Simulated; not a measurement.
# Si₂H₆NO radical: two torsions

A grid of calculations on H₆NOSi₂, SMILES O[SiH2]N[SiH2], spin multiplicity 2, to see where the energy is lowest and how it rises around there.

Computed with an electronic-structure code. Level: UKS SPW92 (LDA)/def2-SVP.

**1. Where the work starts**

SMILES `O[SiH2]N[SiH2]`, 10 atoms, charge 0, spin multiplicity 2.

Atoms are counted from 1 here; the program's logs count them from 0.

Bond lengths: O1–Si2 1.680 Å, O1–H5 0.974 Å, Si2–N3 1.757 Å, Si2–H6 1.497 Å, Si2–H7 1.504 Å, N3–Si4 1.762 Å, N3–H8 1.027 Å, Si4–H9 1.515 Å, Si4–H10 1.512 Å. Angles: Si2–O1–H5 115.1°, O1–Si2–N3 114.7°, O1–Si2–H6 103.4°, O1–Si2–H7 112.0°, N3–Si2–H6 109.2°, N3–Si2–H7 104.7°, H6–Si2–H7 113.1°, Si2–N3–Si4 128.8°, Si2–N3–H8 115.1°, Si4–N3–H8 114.8°, N3–Si4–H9 109.2°, N3–Si4–H10 106.5°, H9–Si4–H10 110.3°.

As a file:

```xyz
10

O    -1.9644    1.2726    0.3353
Si   -0.7922    0.5788   -0.6488
N     0.0289   -0.8073    0.0535
Si    1.5875   -0.8672    0.8731
H    -1.6297    1.6714    1.1579
H    -1.5670    0.1356   -1.8501
H     0.3089    1.5472   -0.9819
H    -0.5538   -1.6451    0.1725
H     2.2502   -2.1998    0.5875
H     2.4149    0.2627    0.3040
```

This geometry comes from a loose relaxation at PBE in a small basis, which is not shown.

**2. Relaxing the molecule**

input.yaml reads:

```yaml
crystal:
  periodic: [false, false, false]
  atoms:
    - { symbol: O, position_ang: [-1.96437, 1.272582, 0.335261] }
    - { symbol: Si, position_ang: [-0.792162, 0.578801, -0.648807] }
    - { symbol: "N", position_ang: [0.028858, -0.807258, 0.053481] }
    - { symbol: Si, position_ang: [1.587536, -0.867204, 0.873082] }
    - { symbol: H, position_ang: [-1.629695, 1.671418, 1.157866] }
    - { symbol: H, position_ang: [-1.567047, 0.135621, -1.850133] }
    - { symbol: H, position_ang: [0.308878, 1.547235, -0.981868] }
    - { symbol: H, position_ang: [-0.553823, -1.645086, 0.172518] }
    - { symbol: H, position_ang: [2.250188, -2.199788, 0.587545] }
    - { symbol: H, position_ang: [2.414937, 0.262679, 0.303954] }
magnetization:
  spin_polarized: true
  initial_magnetization: 1
basis:
  gaussian: { orbitals: def2-SVP }
hamiltonian:
  xc: lda
output:
  forces: true
relax:
  f_tol: 0.003
  max_steps: 120
```

Launch:

```sh
> dft run input.yaml --threads 1 --pin off --max-ram 2560MiB --backend cpu --events-out ev --progress --plain --runs-dir out
```

What it wrote, shortened:

```text
Warning: RAYON_NUM_THREADS=1 ignored (pool sized by the plan → 1); use --threads N
[...]
Functional definition: SPW92
[...]
1055 factors; their error is unknown
[...]
mean field -19291.86302173 eV, -708.9628895540 hartree, gradient 2.8e-5 eV, S^2 0.750879; 0 other end points of the search recorded, 0 dependent functions left out
[...]
reference -19291.86305750 eV, -708.9628908685 hartree; 25, 24 occupied and 69, 70 virtual orbitals, 1055 factors
relax step   1: F+E_penalty+E_count = -19291.86302173 eV  Δ(F+E_penalty+E_count) = +0.000e0 eV  max|allowed force component| = 4.860e-1 eV/Å  Δτ_max = 0.0000 Å  (29 SCF iters, accepted)
[...]
relax step   3: F+E_penalty+E_count = -19291.87883619 eV  Δ(F+E_penalty+E_count) = -4.361e-3 eV  max|allowed force component| = 5.991e-2 eV/Å  Δτ_max = 0.0278 Å  (31 SCF iters, accepted)
[...]
relax step   5: F+E_penalty+E_count = -19291.87943480 eV  Δ(F+E_penalty+E_count) = -2.924e-4 eV  max|allowed force component| = 1.359e-2 eV/Å  Δτ_max = 0.0109 Å  (31 SCF iters, accepted)
[...]
relax step   7: F+E_penalty+E_count = -19291.87958272 eV  Δ(F+E_penalty+E_count) = -2.779e-5 eV  max|allowed force component| = 3.901e-3 eV/Å  Δτ_max = 0.0039 Å  (24 SCF iters, accepted)
[...]
relax step   9: F+E_penalty+E_count = -19291.87960371 eV  Δ(F+E_penalty+E_count) = -8.173e-6 eV  max|allowed force component| = 3.373e-3 eV/Å  Δτ_max = 0.0055 Å  (25 SCF iters, accepted)
[...]
relax step  10: F+E_penalty+E_count = -19291.87960521 eV  Δ(F+E_penalty+E_count) = -1.494e-6 eV  max|allowed force component| = 1.666e-3 eV/Å  Δτ_max = 0.0018 Å  (22 SCF iters, accepted)
1055 factors; their error is unknown
mean field -19291.87960521 eV, -708.9634989857 hartree, gradient 8.7e-5 eV, S^2 0.750873; 1 other end points of the search recorded, 0 dependent functions left out
[...]
reference -19291.87964089 eV, -708.9635002970 hartree; 25, 24 occupied and 69, 70 virtual orbitals, 1055 factors
Total energy: -19291.87964089 eV, -708.9635002970 hartree
Atom 0 at    -1.941550     1.268593     0.316168 Å, force    -0.001399    -0.000566    -0.000000 eV/Å
Atom 1 at    -0.773618     0.566486    -0.632181 Å, force     0.000432     0.000533     0.000585 eV/Å
Atom 2 at     0.009507    -0.811910     0.085078 Å, force     0.000597     0.001423     0.000085 eV/Å
Atom 3 at     1.572008    -0.861716     0.860002 Å, force    -0.001014    -0.000299     0.000612 eV/Å
Atom 4 at    -1.640184     1.677294     1.147460 Å, force     0.000763     0.000230     0.000139 eV/Å
Atom 5 at    -1.532556     0.131207    -1.848699 Å, force     0.000530     0.000685    -0.000272 eV/Å
Atom 6 at     0.356707     1.513328    -0.940488 Å, force    -0.000184    -0.000584    -0.000716 eV/Å
Atom 7 at    -0.574498    -1.651641     0.201493 Å, force    -0.001045    -0.001666     0.000188 eV/Å
Atom 8 at     2.251738    -2.178427     0.534299 Å, force     0.000805     0.000680    -0.000183 eV/Å
Atom 9 at     2.355746     0.295785     0.279767 Å, force     0.000514    -0.000435    -0.000438 eV/Å
Dipole moment:    -0.029079    -0.055808     0.183323 e Å
```

Wall time 29 s (1 thread of Arm Neoverse V1, shared host); peak memory 0.14 GiB.

Relaxation path:

```tsv
step	energy from step 1 (eV)	largest force component (eV/Å)
1	0.0000	0.4860
2	-0.0115	0.2800
3	-0.0158	0.0599
4	-0.0161	0.0329
5	-0.0164	0.0136
6	-0.0165	0.0109
7	-0.0166	0.0039
8	-0.0166	0.0037
9	-0.0166	0.0034
10	-0.0166	0.0017
```

Bond lengths before and after, largest changes first:

```tsv
bond	before (Å)	after (Å)	change (Å)
O1–Si2	1.680	1.660	-0.020
Si2–N3	1.757	1.740	-0.017
N3–Si4	1.762	1.745	-0.017
Si2–H7	1.504	1.506	+0.003
N3–H8	1.027	1.029	+0.002
Si4–H10	1.512	1.514	+0.002
Si4–H9	1.515	1.517	+0.002
Si2–H6	1.497	1.498	+0.002
```

**3. The grid**

The axes are (1) dihedral O1–Si2–N3–Si4: 18 values from −180 to 160 °, periodic; (2) dihedral H5–O1–Si2–N3: 18 values from −180 to 160 °, periodic.

Nothing else is relaxed (all other coordinates rigid). Energies count from the relaxed molecule at the same level. Points are written as (first, second).

Of the runs on the grid, 3 are shown in the steps below; the others differ only in the two coordinates.

**4. Point (20°, −80°)**

input.yaml reads:

```yaml
crystal:
  periodic: [false, false, false]
  atoms:
    - { symbol: O, position_ang: [-1.94155, 1.268593, 0.316168] }
    - { symbol: Si, position_ang: [-0.773618, 0.566486, -0.632181] }
    - { symbol: "N", position_ang: [0.138665, 1.684758, -1.604256] }
    - { symbol: Si, position_ang: [0.315432, 3.403637, -1.36217] }
    - { symbol: H, position_ang: [-1.640184, 1.677294, 1.14746] }
    - { symbol: H, position_ang: [0.136052, -0.083708, 0.365373] }
    - { symbol: H, position_ang: [-1.354192, -0.40085, -1.630376] }
    - { symbol: H, position_ang: [0.76421, 1.265201, -2.305989] }
    - { symbol: H, position_ang: [0.342841, 4.099839, -2.709907] }
    - { symbol: H, position_ang: [-0.899636, 3.834206, -0.569108] }
magnetization:
  spin_polarized: true
  initial_magnetization: 1
basis:
  gaussian: { orbitals: def2-SVP }
hamiltonian:
  xc: lda
output:
  forces: true
```

Launch:

```sh
> dft run input.yaml --threads 1 --pin off --max-ram 2560MiB --backend cpu --events-out ev --progress --plain --runs-dir out
```

What it wrote, shortened:

```text
Warning: RAYON_NUM_THREADS=1 ignored (pool sized by the plan → 1); use --threads N
[...]
Functional definition: SPW92
[...]
1055 factors; their error is unknown
[...]
mean field -19291.68859689 eV, -708.9564795594 hartree, gradient 3.2e-5 eV, S^2 0.750871; 0 other end points of the search recorded, 0 dependent functions left out
[...]
reference -19291.68863277 eV, -708.9564808779 hartree; 25, 24 occupied and 69, 70 virtual orbitals, 1055 factors
Total energy: -19291.68863277 eV, -708.9564808779 hartree
Atom 0 at    -1.941550     1.268593     0.316168 Å, force    -0.092274     0.173292    -0.513628 eV/Å
Atom 1 at    -0.773618     0.566486    -0.632181 Å, force     0.220143    -0.065779     0.233580 eV/Å
Atom 2 at     0.138665     1.684758    -1.604256 Å, force    -0.112866     0.379404     0.053983 eV/Å
Atom 3 at     0.315432     3.403637    -1.362170 Å, force     0.051515    -0.009575     0.042924 eV/Å
Atom 4 at    -1.640184     1.677294     1.147460 Å, force     0.022752    -0.067349    -0.064317 eV/Å
Atom 5 at     0.136052    -0.083708     0.365373 Å, force     0.199541    -0.339736     0.003001 eV/Å
Atom 6 at    -1.354192    -0.400850    -1.630376 Å, force    -0.164866    -0.018833     0.272132 eV/Å
Atom 7 at     0.764210     1.265201    -2.305989 Å, force    -0.093160    -0.033646    -0.011890 eV/Å
Atom 8 at     0.342841     4.099839    -2.709907 Å, force    -0.017063    -0.003303    -0.000662 eV/Å
Atom 9 at    -0.899636     3.834206    -0.569108 Å, force    -0.013723    -0.014476    -0.015123 eV/Å
Dipole moment:     0.198595    -0.116381     0.055530 e Å
```

It took 2.6 s on 1 thread of Arm Neoverse V1, shared host; peak memory 0.13 GiB.

Energy on the map's scale: 1541 cm⁻¹.

**5. The run at (−20°, −180°)**

input.yaml reads:

```yaml
crystal:
  periodic: [false, false, false]
  atoms:
    - { symbol: O, position_ang: [-1.94155, 1.268593, 0.316168] }
    - { symbol: Si, position_ang: [-0.773618, 0.566486, -0.632181] }
    - { symbol: "N", position_ang: [-1.36809, -0.147349, -2.103495] }
    - { symbol: Si, position_ang: [-3.004904, -0.633653, -2.46231] }
    - { symbol: H, position_ang: [-1.640184, 1.677294, 1.14746] }
    - { symbol: H, position_ang: [0.134534, 1.710933, -0.965151] }
    - { symbol: H, position_ang: [-0.073053, -0.566994, 0.070404] }
    - { symbol: H, position_ang: [-0.718181, -0.140885, -2.90183] }
    - { symbol: H, position_ang: [-2.98042, -1.903043, -3.292906] }
    - { symbol: H, position_ang: [-3.660419, -0.890823, -1.122574] }
magnetization:
  spin_polarized: true
  initial_magnetization: 1
basis:
  gaussian: { orbitals: def2-SVP }
hamiltonian:
  xc: lda
output:
  forces: true
```

Launch:

```sh
> dft run input.yaml --threads 1 --pin off --max-ram 2560MiB --backend cpu --events-out ev --progress --plain --runs-dir out
```

What it wrote, shortened:

```text
Warning: RAYON_NUM_THREADS=1 ignored (pool sized by the plan → 1); use --threads N
[...]
Functional definition: SPW92
[...]
1055 factors; their error is unknown
[...]
mean field -19291.57878145 eV, -708.9524439167 hartree, gradient 2.8e-5 eV, S^2 0.750850; 0 other end points of the search recorded, 0 dependent functions left out
[...]
reference -19291.57881813 eV, -708.9524452644 hartree; 25, 24 occupied and 69, 70 virtual orbitals, 1055 factors
Total energy: -19291.57881813 eV, -708.9524452644 hartree
Atom 0 at    -1.941550     1.268593     0.316168 Å, force    -0.364513    -0.425833    -0.268848 eV/Å
Atom 1 at    -0.773618     0.566486    -0.632181 Å, force     0.257260     0.101818     0.031547 eV/Å
Atom 2 at    -1.368090    -0.147349    -2.103495 Å, force    -0.420561     0.248276     0.121671 eV/Å
Atom 3 at    -3.004904    -0.633653    -2.462310 Å, force    -0.076588     0.039042     0.069220 eV/Å
Atom 4 at    -1.640184     1.677294     1.147460 Å, force    -0.012937    -0.075500    -0.095718 eV/Å
Atom 5 at     0.134534     1.710933    -0.965151 Å, force     0.457787    -0.097342    -0.206223 eV/Å
Atom 6 at    -0.073053    -0.566994     0.070404 Å, force     0.116199     0.124970     0.262217 eV/Å
Atom 7 at    -0.718181    -0.140885    -2.901830 Å, force    -0.003564     0.118258     0.104852 eV/Å
Atom 8 at    -2.980420    -1.903043    -3.292906 Å, force     0.036288    -0.028783    -0.000974 eV/Å
Atom 9 at    -3.660419    -0.890823    -1.122574 Å, force     0.010629    -0.004906    -0.017745 eV/Å
Dipole moment:     0.350786     0.131233     0.130536 e Å
```

Run time: 2.5 s. Hardware: 1 thread of Arm Neoverse V1, shared host; peak memory 0.13 GiB.

On the map this point reads 2426 cm⁻¹.

**6. Point (−100°, 60°)**

input.yaml reads:

```yaml
crystal:
  periodic: [false, false, false]
  atoms:
    - { symbol: O, position_ang: [-1.94155, 1.268593, 0.316168] }
    - { symbol: Si, position_ang: [-0.773618, 0.566486, -0.632181] }
    - { symbol: "N", position_ang: [0.101985, -0.726374, 0.135643] }
    - { symbol: Si, position_ang: [1.683157, -0.649229, 0.869361] }
    - { symbol: H, position_ang: [-1.640184, 1.677294, 1.14746] }
    - { symbol: H, position_ang: [-1.551654, 0.021762, -1.791192] }
    - { symbol: H, position_ang: [0.296492, 1.545706, -1.038616] }
    - { symbol: H, position_ang: [-0.431498, -1.588905, 0.312273] }
    - { symbol: H, position_ang: [2.42686, -1.942987, 0.595615] }
    - { symbol: H, position_ang: [2.387124, 0.515687, 0.207448] }
magnetization:
  spin_polarized: true
  initial_magnetization: 1
basis:
  gaussian: { orbitals: def2-SVP }
hamiltonian:
  xc: lda
output:
  forces: true
```

Launch:

```sh
> dft run input.yaml --threads 1 --pin off --max-ram 2560MiB --backend cpu --events-out ev --progress --plain --runs-dir out
```

What it wrote, shortened:

```text
Warning: RAYON_NUM_THREADS=1 ignored (pool sized by the plan → 1); use --threads N
[...]
Functional definition: SPW92
[...]
1055 factors; their error is unknown
[...]
mean field -19291.87875962 eV, -708.9634679108 hartree, gradient 2.8e-5 eV, S^2 0.750872; 0 other end points of the search recorded, 0 dependent functions left out
[...]
reference -19291.87879525 eV, -708.9634692204 hartree; 25, 24 occupied and 69, 70 virtual orbitals, 1055 factors
Total energy: -19291.87879525 eV, -708.9634692204 hartree
Atom 0 at    -1.941550     1.268593     0.316168 Å, force    -0.009474    -0.031619     0.012999 eV/Å
Atom 1 at    -0.773618     0.566486    -0.632181 Å, force     0.003371     0.014854    -0.003738 eV/Å
Atom 2 at     0.101985    -0.726374     0.135643 Å, force    -0.005455    -0.003748     0.004645 eV/Å
Atom 3 at     1.683157    -0.649229     0.869361 Å, force     0.003296    -0.001190    -0.002875 eV/Å
Atom 4 at    -1.640184     1.677294     1.147460 Å, force     0.006462     0.019415    -0.007557 eV/Å
Atom 5 at    -1.551654     0.021762    -1.791192 Å, force     0.002943     0.008226    -0.006615 eV/Å
Atom 6 at     0.296492     1.545706    -1.038616 Å, force     0.000185    -0.004719    -0.001242 eV/Å
Atom 7 at    -0.431498    -1.588905     0.312273 Å, force    -0.000680    -0.001629     0.002634 eV/Å
Atom 8 at     2.426860    -1.942987     0.595615 Å, force     0.000175     0.000720     0.001413 eV/Å
Atom 9 at     2.387124     0.515687     0.207448 Å, force    -0.000823    -0.000309     0.000336 eV/Å
Dipole moment:    -0.019672    -0.070527     0.196520 e Å
```

It took 2.6 s on 1 thread of Arm Neoverse V1, shared host; peak memory 0.13 GiB.

That is 7 cm⁻¹ from the zero.

**7. Energy over the grid**

324 points were computed. Energies in cm⁻¹, from the relaxed molecule at the same level; the table lists every other line.

```
dihedral H5–O1–Si2–N3 (°) ↓, dihedral O1–Si2–N3–Si4 (°) →  −180  −140  −100   −60   −20    20    60   100   140
                                                      140  2222  1523   829  1181  2009  2199  1530  1099  1736
                                                      100  1651   875   288   707  1328  1414   864   627  1303
                                                       60  1674   656     7   586  1095   984   437   405  1331
                                                       20  2377  1315   446   972  1579  1248   755   683  1763
                                                      −20  2595  1874   948  1222  1933  1652  1107   914  1794
                                                      −60  2081  1542   847  1133  1751  1638  1003   796  1471
                                                     −100  1837  1122   579  1148  1816  1543   866   748  1464
                                                     −140  2169  1247   637  1363  2237  1932  1096   971  1824
                                                     −180  2494  1630   892  1445  2426  2395  1551  1208  2011
```

The dipole moment (D) at each point:

```tsv
dihedral H5–O1–Si2–N3 (°) ↓, dihedral O1–Si2–N3–Si4 (°) →	−180	−140	−100	−60	−20	20	60	100	140
140	1.86	1.41	0.95	1.02	1.65	2.16	2.24	2.25	2.13
100	2.16	1.49	0.59	0.43	1.28	2.07	2.42	2.55	2.47
60	2.32	1.75	1.01	0.71	1.02	1.72	2.23	2.45	2.48
20	2.44	2.14	1.74	1.50	1.32	1.58	1.96	2.19	2.36
−20	2.38	2.34	2.16	1.96	1.50	1.40	1.53	1.69	2.04
−60	2.13	2.35	2.35	2.22	1.71	1.04	0.79	0.85	1.50
−100	1.91	2.27	2.40	2.37	2.05	1.35	0.58	0.30	1.19
−140	1.67	1.97	2.12	2.17	2.11	1.72	1.11	0.88	1.22
−180	1.58	1.56	1.52	1.62	1.91	1.96	1.69	1.57	1.57
```

Energy (cm⁻¹) at eleven even steps along the easiest path on the interpolated surface, from its minimum near (−100°, 60°): 1, 72, 291, 507, 766, 906, 918, 839, 733, 611, 558.

**8. Results**

```
               quantity                                                                   value
           lowest point                                                    (−100°, 60°), 7 cm⁻¹
 highest computed point                                 (−180°, 0°), 2607 cm⁻¹ above the lowest
      dipole moment (D)  0.25 at (80°, −100°) to 2.55 at (100°, 100°); 1.01 at the lowest point
time for the whole task                                         15 min on 1 thread, shared host
```

What this shows: The lowest computed point is at (−100°, 60°), 7 cm⁻¹ from the relaxed molecule at the same level. There are further wells near (80°, 60°) (281 cm⁻¹ above the lowest at that grid point); (−100°, −120°) (556 cm⁻¹ above the lowest at that grid point); (80°, −100°) (687 cm⁻¹ above the lowest at that grid point). The highest computed point, (−180°, 0°), lies 2607 cm⁻¹ above the lowest. On the interpolated surface the easiest way out of the lowest well to the well at (−100°, −120°) passes a barrier of about 920 cm⁻¹. Round the minimum the two coordinates are nearly uncoupled.
